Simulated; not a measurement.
**InCo2Ge4W4: forces, levels, charges and fields**

One self-consistent run on InCo2Ge4W4 (a known cell with elements exchanged on some sites), nothing relaxed, to see whether it is a metal or has a gap, how the charge is shared and how far the cell is from equilibrium.

Method: DFT, PBE, no spin polarisation, plane waves, PAW.

## Step 1: Geometry

Cell: a = 3.953 Å, b = 7.625 Å, c = 6.736 Å, α = 73.14°, β = 91.16°, γ = 106.04°. First neighbours, in Å of the first eight atoms: W1: 4 Ge at 2.56 to 2.91; W2: 3 Ge at 2.59 to 2.84, 1 In at 2.94; W3: 3 Co at 2.73 to 2.84, 6 Ge at 2.80 to 3.05, 1 In at 3.09; W4: 7 Ge at 2.65 to 3.03, 3 Co at 2.72 to 2.96; Co5: 4 Ge at 2.15 to 2.35; Co6: 4 Ge at 2.12 to 2.31; In7: 2 Ge at 2.66 to 2.80, 2 W at 2.94 to 2.99; Ge8: 1 Co at 2.35, 1 Ge at 2.56, 2 W at 2.59 to 2.62, 1 In at 2.66.

Coordinates:

```
W Co In Ge
1.0
    -0.03529    3.95244    0.03142
     7.34604   -2.04146   -0.04575
     1.96941   -0.06747   -6.44152
W Co In Ge
4 2 1 4
Cartesian
  7.0386 -0.2793 -6.0769
  2.2442 1.9965 -0.5023
  2.5965 1.8760 -3.9531
  6.8251 0.0603 -2.4960
  3.9076 -0.0270 -2.4926
  5.4185 1.8630 -3.9665
  1.9426 3.6977 -6.3622
  1.5947 0.0084 -2.0831
  7.5207 1.9124 -4.2552
  4.5826 -0.0170 -4.5318
  4.7367 1.9961 -1.8566
```

Its first density is an earlier solution for the same cell, read from a checkpoint.

## Step 2: The run

The input, input.yaml:

```yaml
crystal:
  lattice:
    - [-0.035291, 3.952438, 0.031417]
    - [7.346044, -2.041458, -0.045748]
    - [1.969411, -0.067474, -6.441519]
  atoms:
    - { symbol: W, position: [0.310903, 0.707663, 0.939886] }
    - { symbol: W, position: [0.654937, 0.287436, 0.079132] }
    - { symbol: W, position: [0.583985, 0.191341, 0.615174] }
    - { symbol: W, position: [0.449656, 0.82836, 0.383792] }
    - { symbol: Co, position: [0.221725, 0.429788, 0.384981] }
    - { symbol: Co, position: [0.779558, 0.576353, 0.615476] }
    - { symbol: In, position: [0.954023, 0.002991, 0.992318] }
    - { symbol: Ge, position: [0.075243, 0.130896, 0.322822] }
    - { symbol: Ge, position: [0.93494, 0.851574, 0.659094] }
    - { symbol: Ge, position: [0.233301, 0.436852, 0.701569] }
    - { symbol: Ge, position: [0.805092, 0.571434, 0.288087] }
kpoints:
  mp_grid: { grid: [5, 3, 3], shift: [0.0, 0.5, 0.0] }
magnetization:
  spin_polarized: false
scf:
  occupations: { method: fermi_dirac }
  lower_state_search: "off"
  max_iter: 200
hamiltonian:
  pseudopotentials: { kind: paw }
  xc: pbe
basis:
  ecutwfc: 420
  fft_grid_basis: typed
output:
  forces: true
  stress: true
  eigenvalues: true
  populations: true
  elf: true
  write_potential: true
  volumetric_format: npy
  dos:
    e_range: [-12, 8]
    de: 0.05
    projected: { site_lists: { Co: [Co], Ge: [Ge], In: [In], W: [W] } }
checkpoint:
  read: saved_state
```

What it wrote, shortened:

```text
Warning: checkpoint.read: basis.xc_grid differs: saved 1, current 2 (points along each axis for each point of the dense box; where the key is left out runs that use forces, runs that use the stress, dielectric runs by a finite field, finite-displacement phonons, runs of [...]
Warning: RAYON_NUM_THREADS=2 ignored (pool sized by the plan → 2); use --threads N
[...]
Pseudopotentials: kind: paw
Pseudopotential: W, paw, valence charge 14, recommended cutoff 420 eV (normal), W.paw
Pseudopotential: Co, paw, valence charge 17, recommended cutoff 420 eV (normal), Co.paw
Pseudopotential: In, paw, valence charge 13, recommended cutoff 420 eV (normal), In.paw
Pseudopotential: Ge, paw, valence charge 14, recommended cutoff 420 eV (normal), Ge.paw
Functional definition: PBE
[...]
Crystal: 11 atoms, lattice volume = 186.319 Å³
Basis set: ecut = 420 eV, 3663 PW (Γ), exchange–correlation on 54×108×96 points (8 copies of the dense FFT grid, shifted against one another)
Bands: 96, of which v1, the nominal top of the filled ones, is band 80 counted from 1 (79 counted from 0)
Symmetry: 1 space group operations
Space group: P1 (ITA 1), of the structure as read, at distance tolerance 5.7e-5 Å
k-points: 23 of 45 (time reversal used)
[...]
SCF iter   1: F=—  HF=-74561.709577 eV  |F-HF|=—  |Δ(HF+E_count)|=         —  Δρ=1.65e-3  dr2=5.22e-3  ethr=3.61e-6  ⟨swp⟩=3.0  Hψ=11512  notcnv=0
[...]
SCF iter   7: F=-74561.710480 eV  HF=-74561.710480 eV  |F-HF|=9.24e-9  |Δ(HF+E_count)|=   1.52e-8  Δρ=2.62e-6  dr2=1.16e-8  ethr=6.29e-11  ⟨swp⟩=8.0  Hψ=13093  notcnv=0
[...]
SCF converged after 7 iterations
Free energy (F): -74561.710480 eV
[...]
E sigma→0 (E₀):  -74561.515011 eV
Entropy (-TS):   -0.390938 eV (-35.540 meV/atom)
Fermi energy:    15.857805 eV
[...]
--- Forces (eV/Å), atoms counted from 1 ---
  atom   1  W     -0.59805871     0.41704051    -0.57478079
  atom   2  W      0.83256423    -0.20333287     0.63687820
  atom   3  W     -1.10176851     0.09321676    -0.42752839
  atom   4  W      0.58564545    -0.52496142     0.67118197
  atom   5  Co    -1.15271432     0.71385969     1.92395175
  atom   6  Co    -1.00214010     1.38739389    -0.65948332
  atom   7  In    -0.35406079     0.20076435     0.54919444
  atom   8  Ge     0.17796533     0.24889650    -0.66394578
[...]
--- Stress (GPa, compression-positive) ---
       -9.764260      -0.565125      -0.976549
       -0.565126      -9.378368      -0.087911
       -0.976550      -0.087912     -10.672101
  P = ⅓ Tr σ = -9.9382 GPa (-99.382 kbar)
--- Band table (eV; the first three rows and the last of 23) ---
[...]
--- Löwdin populations: 11 sites ---
  site symbol       q [e]
     0      W     13.6446
     1      W     13.6384
     2      W     13.6145
     3      W     13.6324
     4     Co     16.6071
     5     Co     16.6371
     6     In     13.2557
     7     Ge     14.2505
     8     Ge     14.2285
     9     Ge     14.3248
    10     Ge     14.3416
  spilling = 0.005187 (of n_electrons = 159.000000)
```

Wall time 70 s (2 threads of an Arm CPU, shared host); peak memory 0.72 GiB.

## Step 3: How far from equilibrium

The largest forces, with each atom's nearest neighbour:

```
atom  force (eV/Å)  nearest  distance (Å)     direction
Ge10         4.251      Co6          2.13  away from it
Ge11         3.033      Co5          2.20        across
 Ge9         2.673      Co6          2.12  away from it
 Co5         2.354     Ge10          2.15  away from it
 Co6         1.834      Ge9          2.12        across
  W3         1.185      Co5          2.73  away from it
  W2         1.068      Ge8          2.59  away from it
  W4         1.034      Ge9          2.65  away from it
```

Principal stresses (compression positive): -11.37, -9.65, -8.79 GPa; their mean, the pressure, is -9.94 GPa.

## Step 4: States by energy

States per cell by energy window, from dos.tsv and pdos.tsv (tetrahedra; eV from the Fermi level):

| from | to | total | Co d | Ge s | Ge p | W s | W d |
| --- | --- | --- | --- | --- | --- | --- | --- |
| -8.0 | -7.0 | 0.31 | 0.01 | 0.02 | 0.12 | 0.04 | 0.04 |
| -7.0 | -6.0 | 2.14 | 0.08 | 0.13 | 0.80 | 0.24 | 0.35 |
| -6.0 | -5.0 | 4.33 | 0.45 | 0.22 | 1.94 | 0.49 | 0.71 |
| -5.0 | -4.0 | 5.18 | 0.86 | 0.14 | 2.23 | 0.31 | 1.19 |
| -4.0 | -3.0 | 10.13 | 2.46 | 0.09 | 3.59 | 0.21 | 3.11 |
| -3.0 | -2.0 | 9.66 | 3.60 | 0.06 | 1.10 | 0.15 | 3.95 |
| -2.0 | -1.0 | 9.96 | 4.80 | 0.06 | 0.44 | 0.10 | 4.02 |
| -1.0 | 0.0 | 10.89 | 3.75 | 0.07 | 0.50 | 0.13 | 6.00 |
| 0.0 | 1.0 | 9.92 | 1.47 | 0.18 | 0.52 | 0.24 | 7.08 |
| 1.0 | 2.0 | 8.63 | 0.65 | 0.64 | 0.95 | 0.44 | 5.26 |
| 2.0 | 3.0 | 7.06 | 0.45 | 0.72 | 1.17 | 0.85 | 3.01 |

## Step 5: Atomic charges

By element, from the tables in the log (a charge is positive for electrons lost):

| element | atoms | Löwdin charge (e) |
| --- | --- | --- |
| W | 4 | +0.36 to +0.38 |
| Co | 2 | +0.36 to +0.39 |
| In | 1 | -0.26 |
| Ge | 4 | -0.34 to -0.23 |

The Löwdin projection spills 0.5 % of the electrons and depends on the orbitals chosen; where it disagrees with Bader's partition, neither is an observable.

## Step 6: Fields in real space

Maps in the plane spanned by a and c at height 0.828 along b (axes of the input's cell), one cell: a runs left to right (12 points from zero), c bottom to top (20 points), 91° apart. Near the nuclei they are pseudo-fields.

Valence density. Ten steps from '0' (0.11 e/Å³) to '9' (35.50 e/Å³), finer at the low end (step k begins (100^(k/10) - 1)/99 of the way up):
```
000122110000
001233210000
001122100000
111111000011
321000000134
731000001269
731000001279
421000001245
110001111112
000123321111
000255542100
001355553000
000355552000
000245531000
000012210000
000000000000
000000000000
000000000000
000000000000
000111100000
```

ELF. Ten even steps from '0' (0.01) to '9' (0.73):
```
442355334433
542466434444
664344334556
676322235555
367522356532
046643465400
035643465400
245532356521
455422236654
554357743665
432599994344
322791295223
222793595223
322499983233
332235533333
334333344433
345666665432
345666665322
345433455322
443333234333
```

Atoms within 0.2 Å of the plane, in fractions of a and c: W at (0.45, 0.38), Ge at (0.93, 0.66).

At the density minimum on each short contact:

```
contact  length (Å)  minimum at (fraction)  density (e/Å³)   ELF
Co6–Ge9       2.123                   0.53           0.667  0.38
Ge8–Ge9       2.564                   0.50           0.352  0.49
 W1–Ge9       2.564                   0.53           0.464  0.52
In7–Ge8       2.664                   0.50           0.309  0.31
```

## Step 7: What came out

| quantity | value |
| --- | --- |
| largest force | 4.251 eV/Å on Ge10 |
| pressure | -9.9 GPa |
| formation energy (elements from separate runs) | 0.71 eV/atom |
| character | metal |
| density of states, mean within 0.25 eV of the Fermi level | 12 per eV per cell |

Forces reach 4.3 eV/Å, so the geometry is far from rest and the levels are not those of the relaxed cell. Set against separate runs on the elements (W bcc, Co hcp, In body-centred tetragonal, Ge diamond), it forms at 0.71 eV per atom, so at this geometry it is not bound against them. The atoms are not at rest: the largest force, 4.25 eV/Å, acts on Ge10. The geometry is far from any minimum; its shortest contact is 2.12 Å. The pressure of -9.9 GPa says the cell is too large, and unequal principal stresses would change its shape.

Keep in mind: no spin polarisation, so a magnetic state may lie lower; the k mesh is coarse if the cell is a metal.
